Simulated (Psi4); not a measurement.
# M06-L/def2-SVP run of Si2H2OF2 (SMILES F[Si]1(F)O[SiH2]1)

Aim: the vertical ionisation energy of Si2H2OF2 at M06-L/def2-SVP, from 2 runs. 

The calculation is run with Psi4 1.11.

## Step 1: Starting point

The species is Si2H2OF2 (7 atoms), meant as a singlet with charge 0. As SMILES, `F[Si]1(F)O[SiH2]1`. Geometry: relaxed at PBE0-D4/def2-TZVP.

Bond lengths: F1–Si2 1.578 Å, Si2–F3 1.578 Å, Si2–O4 1.648 Å, Si2–Si5 2.174 Å, O4–Si5 1.718 Å, Si5–H6 1.482 Å, Si5–H7 1.482 Å. Some angles: F1–Si2–F3 105.1°, F1–Si2–O4 114.7°, F1–Si2–Si5 127.3°, F3–Si2–O4 114.7°, F3–Si2–Si5 127.3°, O4–Si2–Si5 51.2°, Si2–O4–Si5 80.4°, Si2–Si5–O4 48.4°, Si2–Si5–H6 124.7°, Si2–Si5–H7 124.7°.

## Step 2: A single-point energy at M06-L/def2-SVP

job.dat reads:

```
memory 2200 MB

molecule molecule1 {
  0 1
  F      0.80162182    -3.04642749     3.20081811
  Si     0.07162062    -1.93885900     0.52931229
  F     -0.36698481    -4.32369337    -1.20772397
  O      2.08531278     0.14720967    -0.60868078
  Si    -0.57598852     2.00046408    -0.43992824
  H     -0.38229160     4.13623254     1.36060281
  H     -1.51707213     2.89657220    -2.92057173
  units au
  symmetry c1
  no_reorient
  no_com
}

set {
  puream               true
  e_convergence        1e-09
  d_convergence        1e-08
  scf_type             pk
  dft_radial_points    99
  dft_spherical_points 590
}

result, w = energy("m06-l/def2-SVP", return_wfn=True)
```

On the command line:

```sh
$ psi4 -n 1 job.dat job.out
```

job.out:

```text
[...]
  Running in c1 symmetry.
[...]
  Nuclear repulsion =  309.676526495094549
[...]
  Multiplicity = 1
[...]
  Nalpha       = 28
  Nbeta        = 28
[...]
    Number of basis functions: 88
[...]
   @RKS iter   1:  -854.54817901352556   -9.65552e-02   9.25322e-03 DIIS/ADIIS
[...]
   @RKS iter  13:  -854.79426244234719   -7.95808e-13   4.23945e-09 DIIS
[...]
    Orbital Energies [Eh]
    ---------------------
    Doubly Occupied:
       1A    -65.914632     2A    -65.860016     3A    -24.514997
       4A    -24.514980     5A    -18.984849     6A     -5.343956
       7A     -5.297408     8A     -3.656052     9A     -3.655434
      10A     -3.653082    11A     -3.610869    12A     -3.607122
      13A     -3.605789    14A     -1.183750    15A     -1.164200
      16A     -0.980452    17A     -0.531567    18A     -0.517768
      19A     -0.468743    20A     -0.445956    21A     -0.432440
      22A     -0.404125    23A     -0.402336    24A     -0.394942
      25A     -0.378637    26A     -0.369688    27A     -0.306375
      28A     -0.246388
[...]
  @RKS Final Energy:  -854.79426244234719
   => Energetics <=
    Nuclear Repulsion Energy =            309.6765264950945493
    One-Electron Energy =               -1802.0790373613165229
    Two-Electron Energy =                 709.8815406462966848
    DFT Exchange-Correlation Energy =     -72.2732922224219152
    Empirical Dispersion Energy =           0.0000000000000000
    VV10 Nonlocal Energy =                  0.0000000000000000
    Total Energy =                       -854.7942624423471898
[...]
 Multipole Moments:
 ------------------------------------------------------------------------------------
     Multipole            Electronic (a.u.)      Nuclear  (a.u.)        Total (a.u.)
 ------------------------------------------------------------------------------------
 L = 1.  Multiply by 2.5417464519 to convert [e a0] to [Debye]
 Dipole X            :        -12.2255660           11.6337210           -0.5918450
 Dipole Y            :         57.9375065          -57.2581345            0.6793720
 Dipole Z            :        -12.7996335           12.7598088           -0.0398247
 Magnitude           :                                                    0.9018941
[...]
```

Wall time 18 s (1 thread of Intel Xeon 6975P-C (Granite Rapids), shared host); peak memory 1.3 GiB.

## Step 3: The doublet cation at the same level

job.in reads:

```
memory 2200 mb

molecule geom {
  1 2
  F
  Si 1 r2
  F 2 r3 1 a3
  O 2 r4 1 a4 3 d4
  Si 4 r5 2 a5 1 d5
  H 5 r6 4 a6 2 d6
  H 5 r7 6 a7 4 d7

  r2 = 1.578382
  r3 = 1.578431
  a3 = 105.11103
  r4 = 1.648255
  a4 = 114.68963
  d4 = -126.89972
  r5 = 1.718446
  a5 = 80.41017
  d5 = -119.08744
  r6 = 1.481785
  a6 = 114.33099
  d6 = 115.67457
  r7 = 1.481908
  a7 = 110.41187
  d7 = -130.59481
  symmetry c1
  no_reorient
  no_com
}

set {
  reference uks
  puream true
  e_convergence 1e-09
  d_convergence 1e-08
  scf_type pk
  dft_radial_points 99
  dft_spherical_points 590
  maxiter 100
}

result, w = energy("m06-l/def2-SVP", return_wfn=True)
oeprop(w, "WIBERG_LOWDIN_INDICES", "MAYER_INDICES", "MULLIKEN_CHARGES", title="M06-L")
print_variables()
```

On the command line:

```sh
$ psi4 -i job.in -o job.out -n 1
```

job.out, cut to the lines that bear on the results:

```text
[...]
  Running in c1 symmetry.
[...]
  Nuclear repulsion =  309.676461666969658
[...]
  Multiplicity = 2
[...]
  Nalpha       = 28
  Nbeta        = 27
[...]
    Number of basis functions: 88
[...]
   @UKS iter   1:  -854.24453000838105    2.07092e-01   8.06477e-03 ADIIS/DIIS
[...]
   @UKS iter  14:  -854.43016022019890   -4.20641e-12   4.02610e-09 DIIS
[...]
   @S^2 Observed:                7.533891994E-01
[...]
  @UKS Final Energy:  -854.43016022019890
   => Energetics <=
    Nuclear Repulsion Energy =            309.6764616669696579
    One-Electron Energy =               -1788.1974423331421349
    Two-Electron Energy =                 696.0080365340488697
    DFT Exchange-Correlation Energy =     -71.9172160880754205
    Empirical Dispersion Energy =           0.0000000000000000
    VV10 Nonlocal Energy =                  0.0000000000000000
    Total Energy =                       -854.4301602201988999
  UHF NO Occupations:
  HONO-2 :   26  A 1.9998394
  HONO-1 :   27  A 1.9989942
[...]
 Multipole Moments:
 ------------------------------------------------------------------------------------
     Multipole            Electronic (a.u.)      Nuclear  (a.u.)        Total (a.u.)
 ------------------------------------------------------------------------------------
 L = 1.  Multiply by 2.5417464519 to convert [e a0] to [Debye]
 Dipole X            :          0.4130024            0.5836587            0.9966611
 Dipole Y            :         -4.2154876            5.9352328            1.7197452
 Dipole Z            :         -3.2277921            4.5445809            1.3167888
 Magnitude           :                                                    2.3842797
[...]
  Mulliken Charges: (a.u.)
   Center  Symbol    Alpha    Beta     Spin     Total
       1     F     4.64317  4.60970  0.03347 -0.25288
       2    SI     6.55491  6.29764  0.25726  1.14745
       3     F     4.64318  4.60971  0.03347 -0.25290
       4     O     4.35544  4.00833  0.34711 -0.36376
       5    SI     6.84566  6.55286  0.29281  0.60148
       6     H     0.47882  0.46088  0.01794  0.06029
       7     H     0.47882  0.46088  0.01794  0.06030
   Total alpha = 28.00000, Total beta = 27.00000, Total charge =  1.00000
  Mayer Bond Indices:
[...]
```

Run time: 29 s. Hardware: 1 thread of Intel Xeon 6975P-C (Granite Rapids), shared host; peak memory 1.3 GiB.

## Step 4: Results

At M06-L/def2-SVP:

| quantity | value |
| --- | --- |
| singlet Si2H2OF2: total energy | -854.79426 Eh |
| singlet Si2H2OF2: dipole moment | 2.29 D |
| singlet Si2H2OF2: HOMO energy | -6.70 eV |
| singlet Si2H2OF2: LUMO energy | -1.77 eV |
| singlet Si2H2OF2: HOMO–LUMO gap | 4.93 eV |
| doublet cation: total energy | -854.43016 Eh |
| doublet cation: HOMO energy (highest over α and β) | -14.58 eV |
| doublet cation: LUMO energy (lowest over α and β) | -13.04 eV |
| doublet cation: ⟨S²⟩ | 0.753 |
| vertical ionisation energy (to the doublet cation) | 9.908 eV |

In words: Removing an electron at fixed nuclei costs 9.91 eV (956 kJ/mol). −ε(HOMO) before ionisation, 6.70 eV, is 3.20 eV below this ionisation energy. With no_com the log's rotational constants are taken about the origin, not the centre of mass, so they aren't the molecule's.
